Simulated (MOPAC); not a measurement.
# CH4AlFS (SMILES [CH3][Al]([F])[SH]), step by step

Aim: a geometry optimisation (singlet CH4AlFS, PM3), then vibrational wavenumbers (singlet CH4AlFS, PM3), then energy and one-electron properties (singlet CH4AlFS, PM3), then the energy (doublet CH4AlFS+, PM3), then a geometry optimisation (doublet CH4AlFS+, PM3) of CH4AlFS. 

Program for the calculation: MOPAC 23.2.5.

7 further runs of the same task are left out: 3 that didn't finish, 4 set aside as unsound or not needed.

## Step 1: Starting point

CH4AlFS: 8 atoms, total charge 0, spin state singlet. As SMILES, `[CH3][Al]([F])[SH]`. The shape is that of a PBE0-D4/def2-TZVP optimisation. This is one conformer, not always the lowest. The run starts from this shape.

Bond lengths: C1–Al2 1.934 Å, Al2–F3 1.650 Å, Al2–S4 2.176 Å, C1–H5 1.092 Å, C1–H6 1.094 Å, C1–H7 1.094 Å, S4–H8 1.344 Å. Angles: C1–Al2–F3 120.1°, C1–Al2–S4 125.7°, F3–Al2–S4 114.2°, Al2–C1–H5 112.6°, Al2–C1–H6 110.4°, Al2–C1–H7 110.5°, Al2–S4–H8 92.4°, H5–C1–H6 108.1°, H5–C1–H7 108.2°, H6–C1–H7 106.9°.

## Step 2: A structure relaxation at PM3 (COSMO methanol) (run 1)

Input file input.mop:

```
PM3 GNORM=0.1 EPS=32.6 CYCLES=300 AUX(PRECISION=9) THREADS=1
CH4AlFS, PM3

C     0.000000  0    0.000000  0    0.000000  0   0   0   0
Al    1.934223  1    0.000000  0    0.000000  0   1   0   0
F     1.649931  1  120.073040  1    0.000000  0   2   1   0
S     2.176427  1  114.190020  1 -179.936770  1   2   3   1
H     1.091796  1  112.562570  1  178.468640  1   1   2   3
H     1.093930  1  108.079920  1 -122.213140  1   1   5   2
H     1.093784  1  108.155000  1 -115.447640  1   1   5   6
H     1.344409  1   92.367740  1 -179.996860  1   4   2   3
```

On the command line:

```
mopac input.mop
```

input.out:

```text
MOPAC v23.2.5
PM3 CALCULATION RESULTS

 *  PM3        - The PM3 Hamiltonian to be used
 *  EPS=32.6   - USE COSMO IMPLICIT SOLVATION MODEL
 *  THREADS=1  - MULTI-THREADING NOT USED
 *  CYCLES=    - DO A MAXIMUM OF 300 STEPS
 *  GNORM      - EXIT WHEN GRADIENT NORM DROPS BELOW 0.100
 *  AUX        - OUTPUT AUXILIARY INFORMATION
PM3 GNORM=0.1 EPS=32.6 CYCLES=300 AUX(PRECISION=9) THREADS=1
 CH4AlFS, PM3

  ATOM    CHEMICAL      BOND LENGTH      BOND ANGLE     TWIST ANGLE
 NUMBER    SYMBOL       (ANGSTROMS)      (DEGREES)       (DEGREES)
   (I)                     NA:I           NB:NA:I       NC:NB:NA:I       NA    NB    NC
     1       C          0.00000000       0.0000000       0.0000000        0     0     0
     2      Al          1.93422300  *    0.0000000       0.0000000        1     0     0
     3       F          1.64993100  *  120.0730400  *    0.0000000        2     1     0
     4       S          2.17642700  *  114.1900200  * -179.9367700  *     2     3     1
     5       H          1.09179600  *  112.5625700  *  178.4686400  *     1     2     3
     6       H          1.09393000  *  108.0799200  * -122.2131400  *     1     5     2
     7       H          1.09378400  *  108.1550000  * -115.4476400  *     1     5     6
     8       H          1.34440900  *   92.3677400  * -179.9968600  *     4     2     3

          CARTESIAN COORDINATES

    NO.       ATOM           X           Y           Z

     1         C          0.0000      0.0000      0.0000
     2        Al          1.9342      0.0000      0.0000
     3         F          2.7610      1.4278      0.0000
     4         S          3.2054     -1.7666      0.0022
     5         H         -0.4189     -1.0079     -0.0269
     6         H         -0.3817      0.5025      0.8936
     7         H         -0.3827      0.5513     -0.8637
     8         H          2.1475     -2.5963      0.0016

           Empirical Formula: C H4 Al F S  =     8 atoms

      MOLECULAR POINT GROUP   :   Cs

      RHF CALCULATION, NO. OF DOUBLY OCCUPIED LEVELS = 12

          Geometry optimization using EF

          DIAGONAL MATRIX USED AS START HESSIAN

 CYCLE:     1 TIME:   0.000 TIME LEFT:  2.00D  GRAD.:    32.495 HEAT: -105.3188
 CYCLE:     2 TIME:   0.008 TIME LEFT:  2.00D  GRAD.:    21.081 HEAT: -106.1878
 CYCLE:     3 TIME:   0.008 TIME LEFT:  2.00D  GRAD.:    16.494 HEAT: -107.1531
 CYCLE:     4 TIME:   0.000 TIME LEFT:  2.00D  GRAD.:    13.023 HEAT: -107.5086
 CYCLE:     5 TIME:   0.008 TIME LEFT:  2.00D  GRAD.:     6.802 HEAT: -107.6943
 CYCLE:     6 TIME:   0.000 TIME LEFT:  2.00D  GRAD.:     4.038 HEAT: -107.7330
 CYCLE:     7 TIME:   0.008 TIME LEFT:  2.00D  GRAD.:     3.395 HEAT: -107.7990
 CYCLE:     8 TIME:   0.008 TIME LEFT:  2.00D  GRAD.:     2.384 HEAT: -107.8073
 CYCLE:     9 TIME:   0.008 TIME LEFT:  2.00D  GRAD.:     1.996 HEAT: -107.8078
 CYCLE:    10 TIME:   0.008 TIME LEFT:  2.00D  GRAD.:     1.647 HEAT: -107.8179
 CYCLE:    11 TIME:   0.000 TIME LEFT:  2.00D  GRAD.:     0.516 HEAT: -107.8146
 CYCLE:    12 TIME:   0.008 TIME LEFT:  2.00D  GRAD.:     0.312 HEAT: -107.8152
 CYCLE:    13 TIME:   0.000 TIME LEFT:  2.00D  GRAD.:     0.248 HEAT: -107.8148
 CYCLE:    14 TIME:   0.008 TIME LEFT:  2.00D  GRAD.:     0.172 HEAT: -107.8143
 CYCLE:    15 TIME:   0.008 TIME LEFT:  2.00D  GRAD.:     0.144 HEAT: -107.8113
 CYCLE:    16 TIME:   0.000 TIME LEFT:  2.00D  GRAD.:     0.084 HEAT: -107.8115

     GRADIENT =  0.08397 IS LESS THAN CUTOFF =  0.10000

 -------------------------------------------------------------------------------
 PM3 GNORM=0.1 EPS=32.6 CYCLES=300 AUX(PRECISION=9) THREADS=1
 CH4AlFS, PM3

     GEOMETRY OPTIMISED USING EIGENVECTOR FOLLOWING (EF).
     SCF FIELD WAS ACHIEVED

                              PM3 CALCULATION

          FINAL HEAT OF FORMATION =       -107.81148 KCAL/MOL =    -451.08322 KJ/MOL
          VAN DER WAALS AREA      =        124.99 SQUARE ANGSTROMS

          DIELECTRIC ENERGY       =         -0.35834 EV
          COSMO AREA              =        124.99 SQUARE ANGSTROMS
          COSMO VOLUME            =        114.14 CUBIC ANGSTROMS

          GRADIENT NORM           =          0.08397          =       0.02969 PER ATOM
          IONIZATION POTENTIAL    =          9.874778 EV
          HOMO LUMO ENERGIES (EV) =         -9.875 -1.834
          NO. OF FILLED LEVELS    =         12
          MOLECULAR WEIGHT        =         94.0825         POINT GROUP:  Cs

          MOLECULAR DIMENSIONS (Angstroms)

            Atom       Atom       Distance
            H     7    S     4     4.39790
            F     3    H     5     3.81735
            H     6    S     4     1.71805

          SCF CALCULATIONS        =         19

          WALL-CLOCK TIME         =      0.094 SECONDS
          COMPUTATION TIME        =      0.091 SECONDS

  ATOM    CHEMICAL      BOND LENGTH      BOND ANGLE     TWIST ANGLE
 NUMBER    SYMBOL       (ANGSTROMS)      (DEGREES)       (DEGREES)
   (I)                     NA:I           NB:NA:I       NC:NB:NA:I       NA    NB    NC
     1       C          0.00000000       0.0000000       0.0000000        0     0     0
     2      Al          1.87898113  *    0.0000000       0.0000000        1     0     0
     3       F          1.66410680  *  119.8037804  *    0.0000000        2     1     0
     4       S          2.32419179  *  118.2491311  * -179.9426318  *     2     3     1
     5       H          1.09267406  *  112.1231685  *  178.6435357  *     1     2     3
     6       H          1.09583246  *  107.5947033  * -122.3970693  *     1     5     2
     7       H          1.09561115  *  107.6216718  * -115.0874741  *     1     5     6
     8       H          1.30789795  *   92.1532057  *  179.9253608  *     4     2     3

                             CARTESIAN COORDINATES

   1    C        0.000000000     0.000000000     0.000000000
   2   Al        1.878981127     0.000000000     0.000000000
   3    F        2.706094153     1.443999822     0.000000000
   4    S        3.108793507    -1.972162459     0.002049963
   5    H       -0.411499838    -1.011943825    -0.023962013
   6    H       -0.393709563     0.496606643     0.893992954
   7    H       -0.395054044     0.539334320    -0.867994578
   8    H        2.025778571    -2.705425319     0.003176517

           Empirical Formula: C H4 Al F S  =     8 atoms

      MOLECULAR POINT GROUP   :   Cs

                  EIGENVALUES
 -28.55145 -26.43516 -20.41920 -16.28909 -16.08322 -15.88714 -13.83045 -13.51550
 -13.45748 -11.29392 -10.54246  -9.87478  -1.83395  -1.22762   0.79023   1.38966
   2.21521   4.56468   4.59543   4.63608

              NET ATOMIC CHARGES AND DIPOLE CONTRIBUTIONS

  ATOM NO.   TYPE          CHARGE      No. of ELECS.   s-Pop       p-Pop
    1          C          -0.353093        4.3531     1.19119     3.16190
    2         Al           0.763573        2.2364     0.59970     1.63673
    3          F          -0.295054        7.2951     1.61478     5.68028
    4          S          -0.334243        6.3342     1.90789     4.42636
    5          H           0.049888        0.9501     0.95011
    6          H           0.060231        0.9398     0.93977
    7          H           0.059781        0.9402     0.94022
    8          H           0.048918        0.9511     0.95108
 DIPOLE           X         Y         Z       TOTAL
 POINT-CHG.    -1.785     0.540     0.001     1.865
 HYBRID        -1.775    -0.515     0.003     1.848
 SUM           -3.559     0.025     0.004     3.560

          ATOMIC ORBITAL ELECTRON POPULATIONS

     Atom    s        px        py        pz
    1  C   1.19119   1.12947   1.02040   1.01203
    2 Al   0.59970   0.75229   0.59484   0.28960
    3  F   1.61478   1.92838   1.83888   1.91302
    4  S   1.90789   1.24647   1.32948   1.85040
    5  H   0.95011
    6  H   0.93977
    7  H   0.94022
    8  H   0.95108

 *                    *
 * JOB ENDED NORMALLY *
 *                    *

 TOTAL JOB TIME:             0.09 SECONDS

 == MOPAC DONE ==
```

Wall time 0.12 s (1 thread of Arm Neoverse N1, shared host).

Step by step:

| step | energy from the first frame kept (eV) |
| --- | --- |
| 0 | 0.0000 |
| 1 | -0.0377 |
| 2 | -0.0795 |
| 3 | -0.0950 |
| 4 | -0.1030 |
| 5 | -0.1047 |
| 6 | -0.1076 |
| 7 | -0.1079 |
| 8 | -0.1079 |
| 9 | -0.1084 |
| 10 | -0.1082 |
| 11 | -0.1083 |
| 12 | -0.1082 |
| 13 | -0.1082 |
| 14 | -0.1081 |
| 15 | -0.1081 |

After the run. Bond lengths: C1–Al2 1.879 Å, Al2–F3 1.664 Å, Al2–S4 2.324 Å, C1–H5 1.093 Å, C1–H6 1.096 Å, C1–H7 1.096 Å, S4–H8 1.308 Å. Angles: C1–Al2–F3 119.8°, C1–Al2–S4 121.9°, F3–Al2–S4 118.2°, Al2–C1–H5 112.1°, Al2–C1–H6 111.1°, Al2–C1–H7 111.1°, Al2–S4–H8 92.2°, H5–C1–H6 107.6°, H5–C1–H7 107.6°, H6–C1–H7 107.1°.

## Step 3: The harmonic vibrations at PM3 (COSMO methanol) (run 2)

Input file job.mop:

```
PM3 LET THERMO EPS=32.6 FORCE CHARGE=0 AUX(PRECISION=9) THREADS=1
job CH4AlFS

C 0.000000 1 0.000000 1 0.000000 1
Al 1.878981 1 0.000000 1 0.000000 1
F 2.706094 1 1.444000 1 0.000000 1
S 3.108794 1 -1.972162 1 0.002050 1
H -0.411500 1 -1.011944 1 -0.023962 1
H -0.393710 1 0.496607 1 0.893993 1
H -0.395054 1 0.539334 1 -0.867995 1
H 2.025779 1 -2.705425 1 0.003177 1
```

On the command line:

```
mopac job.mop
```

job.out (excerpt; [...] marks lines left out):

```text
MOPAC v23.2.5
PM3 CALCULATION RESULTS
[...]
           Empirical Formula: C H4 Al F S  =     8 atoms
      MOLECULAR POINT GROUP   :   Cs
[...]
 DIPOLE           X         Y         Z       TOTAL
 POINT-CHG.    -1.785     0.540     0.001     1.865
 HYBRID        -1.775    -0.515     0.003     1.848
 SUM           -3.559     0.025     0.004     3.559
          GRADIENT NORM =   0.24661
[...]
 FREQUENCY           104.80         C 1 -- Al2         +30.1% (564.3%)      1.6%
[...]
           FORCE CONSTANT IN CARTESIAN COORDINATES (Millidynes/A)
    ATOM   CHEMICAL       X               Y               Z
   NUMBER   SYMBOL  FORCE CONSTANT  FORCE CONSTANT  FORCE CONSTANT
      1       C        4.739746        7.412688        7.028225
      2      Al        4.109500        5.470849        0.572438
      3       F        1.603265        4.523573        0.056611
      4       S        1.684105        1.507619        0.058684
      5       H        1.373860        4.940092        0.651676
      6       H        1.257566        1.707353        3.807736
      7       H        1.256029        1.702802        3.813824
      8       H        1.164093        0.817592        0.044153
[...]
 * JOB ENDED NORMALLY *
[...]
```

It took 0.26 s on 1 thread of Arm Neoverse N1, shared host.

(Continued in part 2 of 3.)
